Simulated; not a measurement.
**BTe: one candidate structure**

Aim: relax BTe from this start, CaSi type (Cmcm, No. 63), and see where it ends.

Computed with an electronic-structure code (DFT PBE, scalar-relativistic, plane waves, PAW, unless a step's input says otherwise).

## Step 1: The system as given

The structure is orthorhombic, space group Cmcm (No. 63). Conventional cell: a = 4.506 Å, b = 10.598 Å, c = 3.839 Å, α = 90.00°, β = 90.00°, γ = 90.00°. B (site symmetry m2m) is surrounded by 7 Te at 3.05 to 3.17 Å. Around Te (site symmetry m2m) lie 2 Te at 2.43 Å.

Structure file:

```
CELL_PARAMETERS angstrom
2.25316 -5.29911 0.00000
2.25316 5.29911 0.00000
0.00000 0.00000 3.83873
ATOMIC_POSITIONS crystal
B 0.64000 0.36000 0.25000
B 0.36000 0.64000 0.75000
Te 0.93000 0.07000 0.25000
Te 0.07000 0.93000 0.75000
```

This is candidate A: CaSi type (Cmcm, No. 63).

## Step 2: A first look at the start (candidate A)

input.yaml

```yaml
crystal:
  lattice:
    - [2.2531647951, -5.2991097958, 0.0]
    - [2.2531647951, 5.2991097958, 0.0]
    - [0.0, 0.0, 3.8387252064]
  atoms:
    - { symbol: B, position: [0.64, 0.36, 0.25] }
    - { symbol: B, position: [0.36, 0.64, 0.75] }
    - { symbol: Te, position: [0.93, 0.07, 0.25] }
    - { symbol: Te, position: [0.07, 0.93, 0.75] }
basis:
  ecutwfc: 420
kpoints:
  mp_grid: { grid: [4, 4, 6] }
hamiltonian:
  xc: pbe
scf:
  occupations: { method: gaussian, width: 0.1 }
  lower_state_search: "off"
output:
  forces: true
  stress: true
  eigenvalues: true
```

The run is started by

```console
$ dft run input.yaml --threads 1 --pin off --max-ram 2560MiB --backend cpu --events-out ev --progress --plain --runs-dir out
```

Standard output, shortened:

```text
[...]
SCF converged after 7 iterations
Free energy (F): -14260.493424 eV
[...]
E sigma→0 (E₀):  -14260.483596 eV
Entropy (-TS):   -0.019656 eV (-4.914 meV/atom)
Fermi energy:    8.262921 eV
[...]
--- Forces (eV/Å), atoms counted from 1 ---
  atom   1  B     -0.00000000     0.13273753     0.00000000
  atom   2  B      0.00000000    -0.13273753     0.00000000
  atom   3  Te     0.00000000     8.76897777     0.00000000
  atom   4  Te    -0.00000000    -8.76897777     0.00000000
[...]
--- Stress (GPa, compression-positive) ---
       -7.861383       0.000000      -0.000000
        0.000000      16.378071      -0.000000
       -0.000000      -0.000000      32.269116
  P = ⅓ Tr σ = 13.5953 GPa (135.953 kbar)
--- Band table (eV; the first three rows and the last of 28) ---
  k-point 0: bands = ["-30.4846", "-30.2379", "-30.1599", "-30.1000", "-29.9844", "-29.9157", "-29.9131", "-29.8852", "-29.8295", "-29.8224", "-7.8691", "-1.1521", "1.6599", "2.5182", "2.9851", "3.5357", "5.0692", "6.4069", "7.0323", "9.0814", "9.6049", "9.7278", "11.0781"]
[...]
```

It took 2.9 s on 1 thread of Intel Xeon 6975P-C (Granite Rapids), shared host; peak memory 0.39 GiB.

Read-out: pressure 13.6 GPa, largest force 8.77 eV/Å, gap on this mesh none (metal). With stress or forces this large, a rough relaxation on a coarse mesh goes ahead of the careful one.

## Step 3: Coarse relaxation (candidate A)

Edit input.yaml of step 2 so:

```diff
@@ -13,3 +13,3 @@
 kpoints:
-  mp_grid: { grid: [4, 4, 6] }
+  mp_grid: { grid: [4, 4, 4] }
 hamiltonian:
@@ -23 +23,6 @@
   eigenvalues: true
+relax:
+  adjacent_minimum: "off"
+  f_tol: 0.04
+  max_steps: 70
+  cell: { stress_tol: 0.4 }
```

The run is started by

```console
$ dft run input.yaml --threads 1 --pin off --max-ram 2560MiB --backend cpu --events-out ev --progress --plain --runs-dir out
```

Standard output:

```text
Warning: RAYON_NUM_THREADS=1 ignored (pool sized by the plan → 1); use --threads N
Engine: dft, x86_64-unknown-linux-gnu
Pseudopotentials: kind: paw
Pseudopotential: B, paw, valence charge 3, recommended cutoff 420 eV (normal), B.paw
Pseudopotential: Te, paw, valence charge 16, recommended cutoff 420 eV (normal), Te.paw
Functional definition: PBE
  parameter kappa = 0.804
  parameter beta = 0.06672455060314922
  exchange = pbe_x(kappa = kappa, mu = beta*pi^2/3)
  correlation = pbe_c(beta = beta)
Crystal: 4 atoms, lattice volume = 91.667 Å³
Basis set: ecut = 420 eV, 1811 PW (Γ), exchange–correlation on 80×80×54 points (8 copies of the dense FFT grid, shifted against one another)
Bands: 23, of which v1, the nominal top of the filled ones, is band 19 counted from 1 (18 counted from 0)
Symmetry: 8 space group operations
Space group: Cmcm (ITA 63), of the structure as read, at distance tolerance 4.5e-5 Å
k-points: 21 of 64
Non-local potential: B, projectors of the file, l = 0: 2, l = 1: 2, l = 2: 1
Non-local potential: Te, projectors of the file, l = 0: 2, l = 1: 2, l = 2: 2, l = 3: 2
PAW form: soft (Blöchl's): semilocal exchange-correlation on the pseudo side does not see the compensation charge
PAW one-centre angular grid: B, 110 points (default); XC on 64 Gauss nodes
PAW one-centre angular grid: Te, 590 points (default); XC on 64 Gauss nodes
Initial density: superposition of atomic densities (neutral atoms: chi_scale 0, normalization atom), corrected by the library's trained network
Initial wavefunctions: pseudopotential atomic-orbital guess
Functional: x = pbe(κ = 0.804, μ = 0.2195149727645171), c = pbe(β = 0.06672455060314922)
SCF iter   1: F=—  HF=-14260.552071 eV  |F-HF|=—  |Δ(HF+E_count)|=         —  Δρ=4.45e-3  dr2=3.95e-2  ethr=1.77e-3  ⟨swp⟩=6.4  Hψ=2465  notcnv=0
preconditioner: auto → Kerker (q_TF=auto, 2.356 Å⁻¹)  [metal: Δε(μ)=0.004 eV  Ē_g=7.241 eV  σ=0.100 eV  W_gap=0.02  n_scr=24 (ndim 8)  ℏωp=16.5 eV  f_vac=0.000  D(μ)=5.89/eV (n_scr^D=54)]
SCF iter   2: F=—  HF=-14260.548448 eV  |F-HF|=—  |Δ(HF+E_count)|=   3.62e-3  Δρ=2.59e-3  dr2=1.41e-2  ethr=1.04e-4  ⟨swp⟩=1.4  Hψ=672  notcnv=0
SCF iter   3: F=—  HF=-14260.546185 eV  |F-HF|=—  |Δ(HF+E_count)|=   2.26e-3  Δρ=4.50e-4  dr2=3.89e-4  ethr=3.72e-5  ⟨swp⟩=2.0  Hψ=596  notcnv=0
SCF iter   4: F=—  HF=-14260.546173 eV  |F-HF|=—  |Δ(HF+E_count)|=   1.18e-5  Δρ=1.65e-4  dr2=3.98e-5  ethr=1.02e-6  ⟨swp⟩=3.0  Hψ=966  notcnv=0
SCF iter   5: F=—  HF=-14260.546175 eV  |F-HF|=—  |Δ(HF+E_count)|=   1.16e-6  Δρ=6.97e-5  dr2=8.61e-6  ethr=1.05e-7  ⟨swp⟩=2.0  Hψ=877  notcnv=0
SCF iter   6: F=—  HF=-14260.546179 eV  |F-HF|=—  |Δ(HF+E_count)|=   3.95e-6  Δρ=2.77e-5  dr2=1.43e-6  ethr=2.27e-8  ⟨swp⟩=2.0  Hψ=621  notcnv=0
SCF iter   7: F=-14260.546179 eV  HF=-14260.546179 eV  |F-HF|=3.53e-8  |Δ(HF+E_count)|=   8.04e-7  Δρ=6.52e-6  dr2=4.88e-8  ethr=2.63e-10  ⟨swp⟩=5.3  Hψ=2525  notcnv=0
SCF 1 converged in 7 iterations: F = -14260.546179 eV  dr2 = 4.88e-8
relax step   1: F+E_penalty+E_count = -14260.54617943 eV  Δ(F+E_penalty+E_count) = +0.000e0 eV  max|allowed force component| = 9.253e0 eV/Å  Δτ_max = 0.0000 Å  P = +12.547 GPa  Ω = 91.667 Å³  (7 SCF iters, dr2 threshold 1.00e-7 eV, accepted)
Crystal: 4 atoms, lattice volume = 93.224 Å³
Basis set: ecut = 420 eV, 1847 PW (Γ), exchange–correlation on 80×80×54 points (8 copies of the dense FFT grid, shifted against one another)
Initial density: handed on by an earlier stage of this run
Initial wavefunctions: those handed on with the density
iter 1 solved again at ethr=1.91e-4 eV; its pass at ethr=3.10e-3 eV (dr2=7.25e-2 eV) is discarded
SCF iter   1: F=—  HF=-14263.295218 eV  |F-HF|=—  |Δ(HF+E_count)|=         —  Δρ=7.32e-3  dr2=7.41e-2  ethr=1.91e-4  ⟨swp⟩=1.5  Hψ=2949  notcnv=0
preconditioner: auto → Kerker (q_TF=auto, 2.349 Å⁻¹)  [metal: Δε(μ)=0.019 eV  Ē_g=6.929 eV  σ=0.100 eV  W_gap=0.11  n_scr=26 (ndim 8)  ℏωp=16.3 eV  f_vac=0.000  D(μ)=3.81/eV (n_scr^D=26)]
SCF iter   2: F=—  HF=-14263.288129 eV  |F-HF|=—  |Δ(HF+E_count)|=   7.09e-3  Δρ=4.21e-3  dr2=2.38e-2  ethr=1.91e-4  ⟨swp⟩=1.5  Hψ=493  notcnv=0
SCF iter   3: F=—  HF=-14263.285918 eV  |F-HF|=—  |Δ(HF+E_count)|=   2.21e-3  Δρ=7.97e-4  dr2=1.07e-3  ethr=6.27e-5  ⟨swp⟩=2.1  Hψ=652  notcnv=0
SCF iter   4: F=—  HF=-14263.285982 eV  |F-HF|=—  |Δ(HF+E_count)|=   6.37e-5  Δρ=2.62e-4  dr2=9.83e-5  ethr=2.81e-6  ⟨swp⟩=2.2  Hψ=661  notcnv=0
SCF iter   5: F=—  HF=-14263.286018 eV  |F-HF|=—  |Δ(HF+E_count)|=   3.61e-5  Δρ=8.52e-5  dr2=1.34e-5  ethr=2.59e-7  ⟨swp⟩=3.0  Hψ=919  notcnv=0
SCF iter   6: F=—  HF=-14263.286021 eV  |F-HF|=—  |Δ(HF+E_count)|=   2.90e-6  Δρ=2.77e-5  dr2=1.23e-6  ethr=3.53e-8  ⟨swp⟩=2.7  Hψ=825  notcnv=0
SCF iter   7: F=-14263.286022 eV  HF=-14263.286022 eV  |F-HF|=6.43e-9  |Δ(HF+E_count)|=   6.78e-7  Δρ=9.55e-6  dr2=1.50e-7  ethr=1.05e-9  ⟨swp⟩=7.0  Hψ=2322  notcnv=0
SCF 2 converged in 7 iterations: F = -14263.286022 eV  dr2 = 1.50e-7
relax step   2: F+E_penalty+E_count = -14263.28602162 eV  Δ(F+E_penalty+E_count) = -2.740e0 eV  max|allowed force component| = 4.150e0 eV/Å  Δτ_max = 0.1950 Å  P = -1.286 GPa  Ω = 93.224 Å³  energy of the carried Pulay correction = -4.882e-4 eV  (7 SCF iters, dr2 threshold 4.00e-7 eV, accepted)
Crystal: 4 atoms, lattice volume = 85.552 Å³
Basis set: ecut = 420 eV, 1691 PW (Γ), exchange–correlation on 80×80×54 points (8 copies of the dense FFT grid, shifted against one another)
iter 1 solved again at ethr=1.94e-4 eV; its pass at ethr=3.10e-3 eV (dr2=7.37e-2 eV) is discarded
SCF iter   1: F=—  HF=-14265.035657 eV  |F-HF|=—  |Δ(HF+E_count)|=         —  Δρ=8.45e-3  dr2=7.35e-2  ethr=1.94e-4  ⟨swp⟩=1.4  Hψ=3034  notcnv=0
preconditioner: auto → Resta (q_TF=auto, 2.383 Å⁻¹)  ε∞=6.7  [insulator: Δε(μ)=0.132 eV  Ē_g=7.128 eV  σ=0.100 eV  W_gap=0.64  n_scr=26 (ndim 8)  ℏωp=17.0 eV  f_vac=0.000  D(μ)=2.08/eV (n_scr^D=12)  ε∞_Penn≈6.7]
SCF iter   2: F=—  HF=-14265.024668 eV  |F-HF|=—  |Δ(HF+E_count)|=   1.10e-2  Δρ=4.31e-3  dr2=1.15e-2  ethr=1.93e-4  ⟨swp⟩=2.0  Hψ=583  notcnv=0
SCF iter   3: F=—  HF=-14265.025492 eV  |F-HF|=—  |Δ(HF+E_count)|=   8.24e-4  Δρ=1.43e-3  dr2=1.17e-3  ethr=3.02e-5  ⟨swp⟩=2.3  Hψ=634  notcnv=0
SCF iter   4: F=—  HF=-14265.025875 eV  |F-HF|=—  |Δ(HF+E_count)|=   3.83e-4  Δρ=1.80e-4  dr2=3.32e-5  ethr=3.07e-6  ⟨swp⟩=2.1  Hψ=644  notcnv=0
SCF iter   5: F=—  HF=-14265.025893 eV  |F-HF|=—  |Δ(HF+E_count)|=   1.79e-5  Δρ=6.36e-5  dr2=4.31e-6  ethr=8.73e-8  ⟨swp⟩=3.0  Hψ=919  notcnv=0
SCF iter   6: F=-14265.025896 eV  HF=-14265.025896 eV  |F-HF|=7.25e-9  |Δ(HF+E_count)|=   3.46e-6  Δρ=1.77e-5  dr2=3.71e-7  ethr=1.05e-9  ⟨swp⟩=4.6  Hψ=2529  notcnv=0
the search or the solves at the SCF's close seem to have found levels that the self-consistency loop had missed (the run counts 1). By its estimate they hold under 1e-12 electrons; where the run keeps them, the occupations were computed again with them
SCF 3 converged in 6 iterations: F = -14265.025896 eV  dr2 = 3.71e-7
relax step   3: F+E_penalty+E_count = -14265.02589606 eV  Δ(F+E_penalty+E_count) = -1.740e0 eV  max|allowed force component| = 2.904e0 eV/Å  Δτ_max = 0.1825 Å  P = -6.000 GPa  Ω = 85.552 Å³  energy of the carried Pulay correction = +2.001e-3 eV  (6 SCF iters, dr2 threshold 4.00e-7 eV, accepted)
[... from here on, the SCF cycles and remarks between the steps are left out ...]
relax step   4: F+E_penalty+E_count = -14266.54488935 eV  Δ(F+E_penalty+E_count) = -1.519e0 eV  max|allowed force component| = 1.424e0 eV/Å  Δτ_max = 0.1792 Å  P = -5.556 GPa  Ω = 78.072 Å³  energy of the carried Pulay correction = +4.645e-3 eV  (7 SCF iters, dr2 threshold 4.00e-7 eV, accepted)
relax step   5: F+E_penalty+E_count = -14267.24949951 eV  Δ(F+E_penalty+E_count) = -7.046e-1 eV  max|allowed force component| = 9.609e-1 eV/Å  Δτ_max = 0.0490 Å  P = -2.652 GPa  Ω = 72.963 Å³  energy of the carried Pulay correction = +6.590e-3 eV  (7 SCF iters, dr2 threshold 4.00e-7 eV, accepted)
relax step   6: F+E_penalty+E_count = -14267.56275432 eV  Δ(F+E_penalty+E_count) = -3.133e-1 eV  max|allowed force component| = 2.332e-1 eV/Å  Δτ_max = 0.0594 Å  P = +3.472 GPa  Ω = 68.661 Å³  energy of the carried Pulay correction = +8.324e-3 eV  (7 SCF iters, dr2 threshold 4.00e-7 eV, accepted)
relax step   7: F+E_penalty+E_count = -14267.66930100 eV  Δ(F+E_penalty+E_count) = -1.065e-1 eV  max|allowed force component| = 2.643e-1 eV/Å  Δτ_max = 0.0544 Å  P = +0.736 GPa  Ω = 71.990 Å³  energy of the carried Pulay correction = +6.975e-3 eV  (7 SCF iters, dr2 threshold 4.00e-7 eV, accepted)
relax step   8: F+E_penalty+E_count = -14267.71372160 eV  Δ(F+E_penalty+E_count) = -4.442e-2 eV  max|allowed force component| = 8.270e-2 eV/Å  Δτ_max = 0.0597 Å  P = -0.026 GPa  Ω = 74.961 Å³  energy of the carried Pulay correction = +5.815e-3 eV  (6 SCF iters, dr2 threshold 4.00e-7 eV, accepted)
relax step   9: F+E_penalty+E_count = -14267.71821238 eV  Δ(F+E_penalty+E_count) = -4.491e-3 eV  max|allowed force component| = 1.010e-1 eV/Å  Δτ_max = 0.0300 Å  P = -0.065 GPa  Ω = 75.589 Å³  energy of the carried Pulay correction = +5.576e-3 eV  (5 SCF iters, dr2 threshold 4.00e-7 eV, accepted)
relax step  10: F+E_penalty+E_count = -14267.72045306 eV  Δ(F+E_penalty+E_count) = -2.241e-3 eV  max|allowed force component| = 4.869e-2 eV/Å  Δτ_max = 0.0098 Å  P = +0.170 GPa  Ω = 75.415 Å³  energy of the carried Pulay correction = +5.642e-3 eV  (5 SCF iters, dr2 threshold 4.00e-7 eV, accepted)
relax step  11: F+E_penalty+E_count = -14267.72048427 eV  Δ(F+E_penalty+E_count) = -3.122e-5 eV  max|allowed force component| = 2.207e-2 eV/Å  Δτ_max = 0.0033 Å  P = -0.072 GPa  Ω = 75.771 Å³  energy of the carried Pulay correction = +5.506e-3 eV  (5 SCF iters, dr2 threshold 4.00e-7 eV, accepted)
Basis set: ecut = 420 eV, 1467 PW (Γ), exchange–correlation on 90×90×48 points (8 copies of the dense FFT grid, shifted against one another)
Initial wavefunctions: pseudopotential atomic-orbital guess (no wavefunctions were taken with the density)
iter 1 solved again at ethr=3.18e-7 eV; its pass at ethr=3.10e-3 eV (dr2=1.21e-4 eV) is discarded
SCF iter   1: F=—  HF=-14267.726498 eV  |F-HF|=—  |Δ(HF+E_count)|=         —  Δρ=4.57e-4  dr2=1.29e-5  ethr=3.18e-7  ⟨swp⟩=3.0  Hψ=3454  notcnv=0
preconditioner: auto → LDOS  [metal: Δε(μ)=0.085 eV  Ē_g=8.667 eV  σ=0.100 eV  W_gap=0.45  n_scr=18 (ndim 8)  ℏωp=18.1 eV  f_vac=0.031  D(μ)=1.67/eV (n_scr^D=8)  β→1.0]
SCF iter   2: F=—  HF=-14267.727565 eV  |F-HF|=—  |Δ(HF+E_count)|=   1.07e-3  Δρ=6.49e-5  dr2=5.27e-6  ethr=3.38e-8  ⟨swp⟩=2.0  Hψ=883  notcnv=0
SCF iter   3: F=—  HF=-14267.727562 eV  |F-HF|=—  |Δ(HF+E_count)|=   2.75e-6  Δρ=3.52e-5  dr2=2.12e-6  ethr=1.39e-8  ⟨swp⟩=2.0  Hψ=882  notcnv=0
SCF iter   4: F=—  HF=-14267.727560 eV  |F-HF|=—  |Δ(HF+E_count)|=   1.95e-6  Δρ=7.97e-6  dr2=4.55e-8  ethr=5.59e-9  ⟨swp⟩=3.0  Hψ=907  notcnv=0
SCF iter   5: F=-14267.727560 eV  HF=-14267.727560 eV  |F-HF|=2.09e-10  |Δ(HF+E_count)|=   3.25e-8  Δρ=1.66e-6  dr2=2.27e-9  ethr=6.74e-12  ⟨swp⟩=4.6  Hψ=2405  notcnv=0
SCF 12 converged in 5 iterations: F = -14267.727560 eV  dr2 = 2.27e-9
relax step  12: F+E_penalty+E_count = -14267.72755991 eV  Δ(F+E_penalty+E_count) = -7.076e-3 eV  max|allowed force component| = 3.442e-2 eV/Å  Δτ_max = 0.0000 Å  P = +0.073 GPa  Ω = 75.771 Å³  stress off target by 3.45e-1 GPa  SCF on the basis re-selected at this cell (its energy is not comparable with the rows above)  (5 SCF iters)
basis re-selected at this cell: Δ(F+E_penalty+E_count) = -7.076e-3 eV, ΔP = +0.145 GPa vs the last step (what re-selecting the basis moved, of the pressure what is left beyond the Pulay correction that the steps carried, after the strain that the cell walked since its last selection, with what the two solves' SCF thresholds leave and, on support functions, any second-order correction that the steps lacked; it is no measure of the basis error at this ecutwfc). The dense FFT grid was sized anew with the basis: this SCF ran on 45×45×24 points, the steps before it on 40×40×27, so part of this shift can come from that change (see relax.cell in the input reference). This SCF's stress stands 3.45e-1 GPa from its target on what of the cell is left free (relax.cell.stress_tol is 4.00e-1 GPa) and its largest allowed force component is 3.44e-2 eV/Å (relax.f_tol is 4.00e-2 eV/Å): within both
SCF converged after 5 iterations
Free energy (F): -14267.727560 eV
Harris-Foulkes:  -14267.727560 eV  (|F-HF|=2.09e-10)
Internal energy: -14267.719191 eV  (E = F + TS)
E sigma→0 (E₀):  -14267.723376 eV
Entropy (-TS):   -0.008368 eV (-2.092 meV/atom)
Fermi energy:    9.965278 eV
--- Per-component energies (eV) ---
  E_band       = -463.611631
  E_kinetic    = 448.280728
  E_local      = -2578.715847  (includes V_loc(G=0)·N_el)
  E_nonlocal   = -594.044629
  E_hartree    = 1654.622543
  E_xc         = -310.056304
  E_vxc        = -281.208613  (∫ρ·V_xc dr)
  E_paw        = -9483.061783  (= ΣΔE_a)
  E_vpaw       = -767.166342  (= ΣTr[D̂ρ^β])
  E_aug_tail   = -0.000349  (compensation charges beyond the density's cutoff)
  E_ewald      = -3404.743551
  E_smearing   = -0.008368  (= −TS)
  E_closure    = 0.000000  (closes the sum)
  Σ components = -14267.727560   (vs F -14267.727560, Δ=0.00e0)
--- Forces (eV/Å), atoms counted from 1 ---
  atom   1  B      0.00000000    -0.03442275     0.00000000
  atom   2  B     -0.00000000     0.03442275     0.00000000
  atom   3  Te     0.00000000     0.03374716     0.00000000
  atom   4  Te    -0.00000000    -0.03374716    -0.00000000
  max |Σ_I F_I| component: 1.39e-17 eV/Å
--- Stress (GPa, compression-positive) ---
       -0.258263      -0.000000       0.000000
       -0.000000       0.132267      -0.000000
        0.000000      -0.000000       0.344656
  P = ⅓ Tr σ = 0.0729 GPa (0.729 kbar)
--- Band table (eV; the first three rows and the last of 21) ---
  k-point 0: bands = ["-27.1927", "-27.1896", "-27.1544", "-27.1512", "-27.1432", "-27.1320", "-27.1301", "-27.1280", "-27.1267", "-27.1177", "-4.6394", "-2.0571", "3.4013", "6.3570", "6.6495", "6.8639", "8.6067", "9.1671", "10.1154", "10.9075", "13.6424", "13.9352", "14.7138"]
  k-point 1: bands = ["-27.1820", "-27.1798", "-27.1580", "-27.1559", "-27.1447", "-27.1369", "-27.1274", "-27.1259", "-27.1248", "-27.1186", "-3.9569", "-1.6316", "3.0100", "3.9442", "5.7744", "7.4619", "8.4211", "9.4336", "10.1358", "11.8981", "13.3542", "13.7516", "14.1635"]
  k-point 2: bands = ["-27.1714", "-27.1714", "-27.1610", "-27.1610", "-27.1439", "-27.1439", "-27.1235", "-27.1235", "-27.1213", "-27.1213", "-2.1894", "-2.1894", "2.2654", "2.2654", "6.3196", "6.3196", "9.7987", "9.7987", "11.3537", "11.3537", "11.8493", "11.8493", "13.8789"]
  k-point 20: bands = ["-27.1714", "-27.1714", "-27.1609", "-27.1609", "-27.1448", "-27.1448", "-27.1226", "-27.1226", "-27.1213", "-27.1213", "-2.1307", "-2.1307", "1.8538", "1.8538", "7.5498", "7.5498", "9.7130", "9.7130", "10.9433", "10.9433", "12.0430", "12.0430", "12.8628"]
--- Relaxed structure (11 steps of the walk, 11 accepted, 1 SCFs on fresh bases) ---
  F+E_penalty+E_count = -14267.72755991 eV   max|allowed force component| = 3.442e-2 eV/Å   (the final SCF, on the basis selected at the relaxed cell)
  cell:  # Å, volume = 75.7714 Å³
    - [1.7678644237558059, -6.173774233248714, -2.3170368938014824e-33]
    - [1.7678644237558059, 6.173774233248714, 5.3787202775181686e-33]
    - [2.6081006601578082e-33, 2.7874396053552998e-33, 3.471168838531683]
  atoms:
    - { symbol: B, position: [0.6725048303547289, 0.32749516964527114, 0.24999999999999997] }
    - { symbol: B, position: [0.32749516964527114, 0.6725048303547289, 0.75] }
    - { symbol: Te, position: [0.8582832833972309, 0.14171671660276908, 0.24999999999999997] }
    - { symbol: Te, position: [0.14171671660276908, 0.8582832833972309, 0.75] }
```

Run time: 30 s. Hardware: 1 thread of Intel Xeon 6975P-C (Granite Rapids), shared host; peak memory 0.4 GiB.

The steps of the relaxation:

| step | E - E(step 1) (eV/cell) | largest force component (eV/Å) | pressure (GPa) | volume (Å³) |
| --- | --- | --- | --- | --- |
| 1 | 0.0000 | 9.2534 | 12.55 | 91.67 |
| 2 | -2.7398 | 4.1503 | -1.29 | 93.22 |
| 3 | -4.4797 | 2.9041 | -6.00 | 85.55 |
| 4 | -5.9987 | 1.4235 | -5.56 | 78.07 |
| 5 | -6.7033 | 0.9609 | -2.65 | 72.96 |
| 6 | -7.0166 | 0.2332 | 3.47 | 68.66 |
| 7 | -7.1231 | 0.2643 | 0.74 | 71.99 |
| 8 | -7.1675 | 0.0827 | -0.03 | 74.96 |
| 9 | -7.1720 | 0.1010 | -0.07 | 75.59 |
| 10 | -7.1743 | 0.0487 | 0.17 | 75.41 |
| 11 | -7.1743 | 0.0221 | -0.07 | 75.77 |
| 12 | -7.1814 | 0.0344 | 0.07 | 75.77 |

Step 1 is the start. Step 12 repeats the geometry before it on a plane-wave basis chosen anew for that cell, so its energy need not be comparable with the rows above.

Lengths and angles in the start's conventional setting:

|  | before | after | change |
| --- | --- | --- | --- |
| a (Å) | 4.506 | 3.536 | -21.5 % |
| b (Å) | 10.598 | 12.348 | +16.5 % |
| c (Å) | 3.839 | 3.471 | -9.6 % |
| volume (Å³/atom) | 22.92 | 18.94 | -17.3 % |
| shortest distance (Å) | 2.426 | 2.294 | -5.4 % |
| space group (0.01 Å) | Cmcm | Cmcm | same |

The run keeps the 8 symmetry operations of the start, so it could not have lowered the symmetry.

(Part 1 of 4 ends here.)
